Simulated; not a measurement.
# LuN: the cost of one run

Method: DFT PBE, scalar-relativistic, plane waves, PAW.

1 further run of the same task is left out (it didn't finish).

## 1. The structure to begin with

Symmetry: P4/mmm, No. 123, tetragonal system. Conventional cell: a = 2.782 Å, b = 2.782 Å, c = 4.420 Å, α = 90.00°, β = 90.00°, γ = 90.00°. Lu (site symmetry 4/mmm) has 2 N at 2.21 Å as nearest neighbours. N (site symmetry 4/mmm) is surrounded by 2 Lu at 2.21 Å.

As a file:

```
Lu N
1.0
     2.78185    0.00000    0.00000
     0.00000    2.78185    0.00000
     0.00000    0.00000    4.42049
Lu N
1 1
Direct
  0.00000 0.00000 0.50000
  0.00000 0.00000 0.00000
```

A structure generator made this guess: random cell by space group and Wyckoff sites (P4/mmm, No. 123). Its size is a rough estimate.

## 2. The guess as it stands, on a coarse mesh

input.yaml

```yaml
crystal:
  lattice:
    - [2.7818532, 0.0, 0.0]
    - [0.0, 2.7818532, 0.0]
    - [0.0, 0.0, 4.42049485]
  atoms:
    - { symbol: Lu, position: [0.0, 0.0, 0.5] }
    - { symbol: "N", position: [0.0, 0.0, 0.0] }
basis:
  ecutwfc: 420
kpoints:
  mp_grid: { grid: [6, 6, 4] }
hamiltonian:
  xc: pbe
scf:
  occupations: { method: gaussian, width: 0.1 }
  lower_state_search: "off"
output:
  forces: true
  stress: true
  eigenvalues: true
```

On the command line:

```sh
> dft run input.yaml --threads 1 --pin off --max-ram 2560MiB --backend cpu --events-out ev --progress --plain --runs-dir out
```

Q: Estimate wall time and peak memory on 1 thread of Intel Xeon Platinum 8259CL at 2.50GHz (Skylake/Cascade Lake), shared host.

About 2 s, with a peak of 0.33 GiB.
